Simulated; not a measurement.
# TiHgSb3 (element-swapped structure): how the settings move a single-point run

How sensitive is a single-point run of TiHgSb3 (element-swapped structure) to its settings? A reference run comes first, then four runs with altered input.

Program: an electronic-structure code. Level of theory: reference: DFT PBE, plane waves, PAW, scalar-relativistic, no spin polarisation. These are calculated values, not measurements.

## 1. Starting point

Symmetry: Pm-3m, No. 221, cubic system. The conventional cell has a = 4.774 Å, b = 4.774 Å, c = 4.774 Å, α = 90.00°, β = 90.00°, γ = 90.00°. Ti (site symmetry m-3m) is surrounded by 6 Sb at 2.39 Å. Sb (site symmetry 4/mmm) has 2 Ti at 2.39 Å as nearest neighbours. Hg (site symmetry m-3m) is surrounded by 12 Sb at 3.38 Å.

Structure file:

```cif
data_structure
_symmetry_space_group_name_H-M 'Pm-3m'
_symmetry_Int_Tables_number 221
_cell_length_a 4.7741
_cell_length_b 4.7741
_cell_length_c 4.7741
_cell_angle_alpha 90.000
_cell_angle_beta 90.000
_cell_angle_gamma 90.000
_cell_volume 108.81
loop_
_atom_site_label
_atom_site_type_symbol
_atom_site_symmetry_multiplicity
_atom_site_Wyckoff_symbol
_atom_site_fract_x
_atom_site_fract_y
_atom_site_fract_z
_atom_site_occupancy
Ti1 Ti 1 b 0.50000 0.50000 0.50000 1
Sb1 Sb 3 c 0.50000 0.50000 0.00000 1
Hg1 Hg 1 a 0.00000 0.00000 0.00000 1
```

## 2. Reference

input.yaml

```yaml
crystal:
  lattice:
    - [4.774072, 0.0, 0.0]
    - [0.0, 4.774072, 0.0]
    - [0.0, 0.0, 4.774072]
  atoms:
    - { symbol: Ti, position: [0.5, 0.5, 0.5] }
    - { symbol: Sb, position: [0.5, 0.5, 0.0] }
    - { symbol: Sb, position: [0.0, 0.5, 0.5] }
    - { symbol: Sb, position: [0.5, 0.0, 0.5] }
    - { symbol: Hg, position: [0.0, 0.0, 0.0] }
  symmetry: { tolerance: 0.0003 }
kpoints:
  mp_grid: { grid: [4, 4, 4], shift: [0, 0, 0] }
magnetization:
  spin_polarized: false
scf:
  occupations: { method: methfessel_paxton, width: 0.0448 }
hamiltonian:
  pseudopotentials: { kind: paw }
  xc: pbe
basis:
  ecutwfc: 420
output:
  forces: true
  stress: true
  eigenvalues: true
```

Run with:

```bash
$ dft run input.yaml --threads 1 --pin off --max-ram 2560MiB --backend cpu --events-out ev --progress --plain --runs-dir out
```

Standard output (excerpt; [...] marks lines left out):

```text
Warning: RAYON_NUM_THREADS=1 ignored (pool sized by the plan → 1); use --threads N
[...]
Pseudopotentials: kind: paw
Pseudopotential: Ti, paw, valence charge 12, recommended cutoff 420 eV (normal), Ti.paw
Pseudopotential: Sb, paw, valence charge 15, recommended cutoff 420 eV (normal), Sb.paw
Pseudopotential: Hg, paw, valence charge 20, recommended cutoff 420 eV (normal), Hg.paw
Functional definition: PBE
[...]
Crystal: 5 atoms, lattice volume = 108.810 Å³
Basis set: ecut = 420 eV, 2103 PW (Γ), exchange–correlation on 64×64×64 points (8 copies of the dense FFT grid, shifted against one another)
Bands: 47, of which v1, the nominal top of the filled ones, is band 39 counted from 1 (38 counted from 0)
Symmetry: 48 space group operations
Space group: Pm-3m (ITA 221), of the structure as read, at distance tolerance 1.4e-3 Å
k-points: 10 of 64
[...]
SCF iter   1: F=—  HF=-35763.318921 eV  |F-HF|=—  |Δ(HF+E_count)|=         —  Δρ=4.28e-3  dr2=5.81e-2  ethr=1.77e-3  ⟨swp⟩=6.9  Hψ=1838  notcnv=0  defer=3
[...]
SCF iter   7: F=-35763.315086 eV  HF=-35763.315086 eV  |F-HF|=2.29e-9  |Δ(HF+E_count)|=   4.88e-9  S|Δr|=    0.00e0  Δρ=3.93e-6  dr2=1.97e-8  ethr=1.30e-10  ⟨swp⟩=8.1  Hψ=1682  notcnv=0
[...]
SCF converged after 7 iterations
Stability not checked: this state was not tested for a lower state beside it, because cold or Methfessel-Paxton smearing, or corrected tetrahedra, fill the levels in a way that the test cannot read (fill_not_monotonic; see scf.lower_state_search)
Free energy (F): -35763.315086 eV
[...]
E sigma→0 (E₀):  -35763.314464 eV
Entropy (-TS):   -0.002486 eV (-0.497 meV/atom)
Fermi energy:    14.243997 eV
[...]
--- Forces (eV/Å), atoms counted from 1 ---
  atom   1  Ti     0.00000000    -0.00000000    -0.00000000
  atom   2  Sb     0.00000000    -0.00000000    -0.00000000
  atom   3  Sb     0.00000000    -0.00000000     0.00000000
  atom   4  Sb     0.00000000    -0.00000000     0.00000000
  atom   5  Hg    -0.00000000     0.00000000     0.00000000
[...]
--- Stress (GPa, compression-positive) ---
       30.632874      -0.000000       0.000000
        0.000000      30.632874       0.000000
        0.000000      -0.000000      30.632874
  P = ⅓ Tr σ = 30.6329 GPa (306.329 kbar)
--- Band table (eV; the first three rows and the last of 10) ---
[...]
```

It took 2.9 s on 1 thread of an Arm CPU, shared host; peak memory 0.39 GiB.

## 3. Changing settings: hubbard.sites [{species: Ti, l: d, u_eff: 1.0}], hubbard.double_counting fll

input.yaml, as its differences from that of step 2:

```diff
@@ -21,2 +21,3 @@
   xc: pbe
+  hubbard: { sites: [{ species: Ti, l: d, u_eff: 1.0 }], double_counting: fll }
 basis:
```

Run with:

```bash
$ dft run input.yaml --threads 1 --pin off --max-ram 2560MiB --backend cpu --events-out ev --progress --plain --runs-dir out
```

Standard output (excerpt; [...] marks lines left out):

```text
Warning: RAYON_NUM_THREADS=1 ignored (pool sized by the plan → 1); use --threads N
Ti: projections on atomic orbitals take those of the free atom [Ne] 3s2 3p6 3d2 4s2, of charge +0.00 (hamiltonian.pseudopotentials.projection_atoms); the dataset's partial waves leave at most 4.1e-7 of an orbital's norm unspanned inside its sphere
Sb: projections on atomic orbitals take those of the free atom [Kr] 4d10 5s2 5p3, of charge +0.00 (hamiltonian.pseudopotentials.projection_atoms); the dataset's partial waves leave at most 3.6e-6 of an orbital's norm unspanned inside its sphere
Hg: projections on atomic orbitals take those of the free atom [Kr 4d10 4f14] 5s2 5p6 5d10 6s2, of charge +0.00 (hamiltonian.pseudopotentials.projection_atoms); the dataset's partial waves leave at most 1.0e-4 of an orbital's norm unspanned inside its sphere
[...]
Pseudopotentials: kind: paw
[...]
SCF converged after 12 iterations
Stability not checked: this state was not tested for a lower state beside it, because cold or Methfessel-Paxton smearing, or corrected tetrahedra, fill the levels in a way that the test cannot read (fill_not_monotonic; see scf.lower_state_search)
Free energy (F): -35762.181322 eV
[...]
E sigma→0 (E₀):  -35762.180921 eV
Entropy (-TS):   -0.001607 eV (-0.321 meV/atom)
Fermi energy:    14.262104 eV
[...]
--- Forces (eV/Å), atoms counted from 1 ---
  atom   1  Ti     0.00000000     0.00000000     0.00000000
  atom   2  Sb     0.00000000    -0.00000000     0.00000000
  atom   3  Sb     0.00000000    -0.00000000    -0.00000000
  atom   4  Sb     0.00000000    -0.00000000     0.00000000
  atom   5  Hg    -0.00000000    -0.00000000    -0.00000000
[...]
--- Stress (GPa, compression-positive) ---
       31.046748      -0.000000       0.000000
        0.000000      31.046748      -0.000000
        0.000000       0.000000      31.046748
  P = ⅓ Tr σ = 31.0467 GPa (310.467 kbar)
--- Band table (eV; the first three rows and the last of 10) ---
[...]
Occupation matrices written to <dir>
```

It took 7 s on 1 thread of an Arm CPU, shared host; peak memory 0.42 GiB.

Changing the Hubbard U moves the energy by +226.8 meV/atom, and the pressure goes from 30.6 to 31.0 GPa. The U term adds an energy of its own, so the shift says nothing about which run is better. Cost: 12 SCF cycles against 7, 7 s against 2.9 s.

## 4. Changed: mixing.algorithm broyden, mixing.beta 0.2, pseudopotentials.kind nc, dispersion d3bjatm

input.yaml, as its differences from that of step 2:

```diff
@@ -18,5 +18,7 @@
   occupations: { method: methfessel_paxton, width: 0.0448 }
+  mixing: { algorithm: broyden, beta: 0.2 }
 hamiltonian:
-  pseudopotentials: { kind: paw }
+  pseudopotentials: { kind: nc }
   xc: pbe
+  dispersion: d3bjatm
 basis:
@@ -27 +29,5 @@
   eigenvalues: true
+  write_density: true
+  write_potential: true
+  elf: true
+  volumetric_format: npy
```

Run with:

```bash
$ dft run input.yaml --threads 1 --pin off --max-ram 2560MiB --backend cpu --events-out ev --progress --plain --runs-dir out
```

Standard output (excerpt; [...] marks lines left out):

```text
Warning: basis.ecutwfc = 420 eV is below the records' recommended 1155 eV, and the density's cutoff is lower with it unless basis.ecutrho_ratio is high enough to keep the records' density cutoff: compare with a run at a higher cutoff
Warning: RAYON_NUM_THREADS=1 ignored (pool sized by the plan → 1); use --threads N
[...]
Pseudopotentials: kind: nc
Pseudopotential: Ti, nc, valence charge 12, recommended cutoff 1155 eV (normal), Ti.nc.paw
Pseudopotential: Sb, nc, valence charge 15, recommended cutoff 1088.45545 eV (normal), Sb.nc.paw
Pseudopotential: Hg, nc, valence charge 20, recommended cutoff 897.975746 eV (normal), Hg.nc.paw
Functional definition: PBE
[...]
Crystal: 5 atoms, lattice volume = 108.810 Å³
Basis set: ecut = 420 eV, 2103 PW (Γ), exchange–correlation on 64×64×64 points (8 copies of the dense FFT grid, shifted against one another)
Bands: 47, of which v1, the nominal top of the filled ones, is band 39 counted from 1 (38 counted from 0)
Symmetry: 48 space group operations
[...]
SCF converged after 14 iterations
Stability not checked: this state was not tested for a lower state beside it, because cold or Methfessel-Paxton smearing, or corrected tetrahedra, fill the levels in a way that the test cannot read (fill_not_monotonic; see scf.lower_state_search)
Free energy (F): -13538.842065 eV
[...]
E sigma→0 (E₀):  -13538.841823 eV
Entropy (-TS):   -0.000970 eV (-0.194 meV/atom)
Fermi energy:    14.886375 eV
[...]
--- Forces (eV/Å), atoms counted from 1 ---
  atom   1  Ti     0.00000000    -0.00000000     0.00000000
  atom   2  Sb     0.00000000    -0.00000000    -0.00000000
  atom   3  Sb     0.00000000    -0.00000000    -0.00000000
  atom   4  Sb     0.00000000    -0.00000000    -0.00000000
  atom   5  Hg    -0.00000000    -0.00000000     0.00000000
[...]
--- Stress (GPa, compression-positive) ---
       23.222362      -0.000000       0.000000
       -0.000000      23.222362       0.000000
       -0.000000      -0.000000      23.222362
  P = ⅓ Tr σ = 23.2224 GPa (232.224 kbar)
--- Band table (eV; the first three rows and the last of 10) ---
[...]
```

Run time: 7.5 s. Hardware: 1 thread of an Arm CPU, shared host; peak memory 0.29 GiB.

After a change of potentials the difference of the totals has no physical meaning; the pressure goes from 30.6 to 23.2 GPa. The dispersion term changed too. The cutoff is far under what these potentials recommend, so these values carry a basis error that can be large.

## 5. Changing settings: lower_state_search off, hubbard.sites [{species: Ti, l: d, u_eff: 4.0}], hubbard.double_counting amf, accuracy medium

input.yaml, as its differences from that of step 2:

```diff
@@ -18,2 +18,3 @@
   occupations: { method: methfessel_paxton, width: 0.0448 }
+  lower_state_search: "off"
 hamiltonian:
@@ -21,2 +22,3 @@
   xc: pbe
+  hubbard: { sites: [{ species: Ti, l: d, u_eff: 4.0 }], double_counting: amf }
 basis:
@@ -27 +29,2 @@
   eigenvalues: true
+accuracy: medium
```

Run with:

```bash
$ dft run input.yaml --threads 1 --pin off --max-ram 2560MiB --backend cpu --events-out ev --progress --plain --runs-dir out
```

Standard output (excerpt; [...] marks lines left out):

```text
Warning: RAYON_NUM_THREADS=1 ignored (pool sized by the plan → 1); use --threads N
Ti: projections on atomic orbitals take those of the free atom [Ne] 3s2 3p6 3d2 4s2, of charge +0.00 (hamiltonian.pseudopotentials.projection_atoms); the dataset's partial waves leave at most 4.1e-7 of an orbital's norm unspanned inside its sphere
Sb: projections on atomic orbitals take those of the free atom [Kr] 4d10 5s2 5p3, of charge +0.00 (hamiltonian.pseudopotentials.projection_atoms); the dataset's partial waves leave at most 3.6e-6 of an orbital's norm unspanned inside its sphere
Hg: projections on atomic orbitals take those of the free atom [Kr 4d10 4f14] 5s2 5p6 5d10 6s2, of charge +0.00 (hamiltonian.pseudopotentials.projection_atoms); the dataset's partial waves leave at most 1.0e-4 of an orbital's norm unspanned inside its sphere
[...]
Pseudopotentials: kind: paw
[...]
Free energy (F): -35763.423098 eV
[...]
E sigma→0 (E₀):  -35763.422525 eV
Entropy (-TS):   -0.002294 eV (-0.459 meV/atom)
Fermi energy:    14.298135 eV
[...]
DFT+U double counting: amf (around mean field; hamiltonian.hubbard.double_counting)
--- Forces (eV/Å), atoms counted from 1 ---
  atom   1  Ti     0.00000000    -0.00000000    -0.00000000
  atom   2  Sb     0.00000000    -0.00000000     0.00000000
  atom   3  Sb     0.00000000     0.00000000     0.00000000
  atom   4  Sb     0.00000000    -0.00000000     0.00000000
  atom   5  Hg    -0.00000000     0.00000000     0.00000000
[...]
--- Stress (GPa, compression-positive) ---
       30.549643       0.000000       0.000000
        0.000000      30.549643      -0.000000
        0.000000      -0.000000      30.549643
  P = ⅓ Tr σ = 30.5496 GPa (305.496 kbar)
--- Band table (eV; the first three rows and the last of 10) ---
[...]
Occupation matrices written to <dir>
```

It took 7.1 s on 1 thread of an Arm CPU, shared host; peak memory 0.43 GiB.

The U term adds an energy of its own, so the shift says nothing about which run is better. Cost: 12 SCF cycles against 7, 7.1 s against 2.9 s.

## 6. Changing settings: mp_grid.grid [2, 2, 2], occupations.method tetrahedron_uncorrected, width left out

input.yaml, as its differences from that of step 2:

```diff
@@ -13,3 +13,3 @@
 kpoints:
-  mp_grid: { grid: [4, 4, 4], shift: [0, 0, 0] }
+  mp_grid: { grid: [2, 2, 2], shift: [0, 0, 0] }
 magnetization:
@@ -17,3 +17,3 @@
 scf:
-  occupations: { method: methfessel_paxton, width: 0.0448 }
+  occupations: { method: tetrahedron_uncorrected }
 hamiltonian:
```

Run with:

```bash
$ dft run input.yaml --threads 1 --pin off --max-ram 2560MiB --backend cpu --events-out ev --progress --plain --runs-dir out
```

Standard output (excerpt; [...] marks lines left out):

```text
Warning: RAYON_NUM_THREADS=1 ignored (pool sized by the plan → 1); use --threads N
band count auto-derived: 53 (N_el = 77.0; filled up to band 39; 47 by the electrons, moments and atoms)
[...]
Pseudopotentials: kind: paw
Pseudopotential: Ti, paw, valence charge 12, recommended cutoff 420 eV (normal), Ti.paw
Pseudopotential: Sb, paw, valence charge 15, recommended cutoff 420 eV (normal), Sb.paw
Pseudopotential: Hg, paw, valence charge 20, recommended cutoff 420 eV (normal), Hg.paw
Functional definition: PBE
[...]
Crystal: 5 atoms, lattice volume = 108.810 Å³
Basis set: ecut = 420 eV, 2103 PW (Γ), exchange–correlation on 64×64×64 points (8 copies of the dense FFT grid, shifted against one another)
Bands: 53, of which v1, the nominal top of the filled ones, is band 39 counted from 1 (38 counted from 0)
Symmetry: 48 space group operations
[...]
SCF iter   1: F=—  HF=-35762.937996 eV  |F-HF|=—  |Δ(HF+E_count)|=         —  Δρ=8.73e-3  dr2=1.70e-1  ethr=1.77e-3  ⟨swp⟩=7.5  Hψ=895  notcnv=0  defer=4
[...]
SCF iter   9: F=-35762.896700 eV  HF=-35762.896700 eV  |F-HF|=1.32e-9  |Δ(HF+E_count)|=   7.36e-9  Δρ=2.60e-6  dr2=7.95e-9  ethr=1.30e-10  ⟨swp⟩=4.0  Hψ=603  notcnv=0
[...]
SCF converged after 9 iterations
Free energy (F): -35762.896700 eV
[...]
E sigma→0 (E₀):  -35762.896700 eV
Entropy (-TS):   -0.344118 eV (-68.824 meV/atom)
Fermi energy:    13.928616 eV
[...]
--- Forces (eV/Å), atoms counted from 1 ---
  atom   1  Ti     0.00000000     0.00000000     0.00000000
  atom   2  Sb     0.00000000     0.00000000    -0.00000000
  atom   3  Sb    -0.00000000    -0.00000000    -0.00000000
  atom   4  Sb    -0.00000000    -0.00000000     0.00000000
  atom   5  Hg     0.00000000     0.00000000    -0.00000000
[...]
--- Stress (GPa, compression-positive) ---
       29.086676       0.000000      -0.000000
       -0.000000      29.086676       0.000000
        0.000000       0.000000      29.086676
  P = ⅓ Tr σ = 29.0867 GPa (290.867 kbar)
--- Band table (eV) ---
[...]
```

Wall time 2 s (1 thread of an Arm CPU, shared host); peak memory 0.34 GiB.

Changing the k-point mesh and smearing moves the energy by +83.6 meV/atom (σ→0 values), and the pressure goes from 30.6 to 29.1 GPa. More than one kind of setting changed, and this run alone doesn't tell their shares apart. These settings are too coarse to quote as the system's properties.

## 7. All runs together

```
                                                                                                                     run     ending                                          energy change  pressure (GPa)  gap (eV)  force (eV/Å)  cycles   time
                                                                                                               reference  converged                                                      0            30.6      0.00          0.00       7  2.9 s
                                         1: hubbard.sites [{species: Ti, l: d, u_eff: 1.0}], hubbard.double_counting fll  converged  +226.8 meV/atom (U changed: no physical gain or loss)            31.0      0.00          0.00      12    7 s
                              2: mixing.algorithm broyden, mixing.beta 0.2, pseudopotentials.kind nc, dispersion d3bjatm  converged                                         not comparable            23.2      0.00          0.00      14  7.5 s
3: lower_state_search off, hubbard.sites [{species: Ti, l: d, u_eff: 4.0}], hubbard.double_counting amf, accuracy medium  converged   -21.6 meV/atom (U changed: no physical gain or loss)            30.5      0.00          0.00      12  7.1 s
                                   4: mp_grid.grid [2, 2, 2], occupations.method tetrahedron_uncorrected, width left out  converged                                   +83.6 meV/atom (σ→0)            29.1      0.00          0.00       9    2 s
```

Times don't compare one to one where runs were asked for different outputs or read a saved state (see the inputs); cycles may leave out searches for a lower state.

Residual by cycle in the longest SCF loop of each run; runs are numbered as in the table. The quantity is the density residual dr2, in eV.

```
cycle  reference    run 1    run 2    run 3   run 4
    1     0.0581      112     86.9      120    0.17
    2     0.0167     23.5     46.3     26.3  0.0652
    3     5.0e-4     4.47     4.71     5.04  0.0739
    5     8.9e-6    0.482     0.38    0.621  3.4e-5
    6     2.8e-7   0.0888    0.091   0.0763  1.2e-5
    7     2.0e-8  0.00149  0.00579  0.00448  5.1e-7
    8          -   1.2e-5  0.00236  0.00207  1.4e-7
    9          -   1.9e-6   1.3e-4   3.4e-4  8.0e-9
   10          -   1.1e-6   9.9e-4   3.7e-5       -
   12          -  4.0e-10   6.6e-6   7.3e-9       -
   13          -        -   2.0e-7        -       -
   14          -        -   2.9e-8        -       -
```

**Reading.** «mp_grid.grid [2, 2, 2], occupations.method tetrahedron_uncorrected, width left out» moves the energy by +83.6 meV/atom. Run 2 ran under the cutoff that the potentials recommend, as the log warns, so basis error is mixed into its values, and swamps them where the cutoff is far short. A changed U is a change of model: its shifts are not errors of convergence. The structure is not at rest: the sound run finds 31 GPa, so these are no properties of the relaxed crystal. The reference leaves spin out although Ti can carry a moment, so its state need not be the lowest.

The reference is no final answer either: its mesh is coarse for a cell with so small a gap or none; the structure is made up and not relaxed.
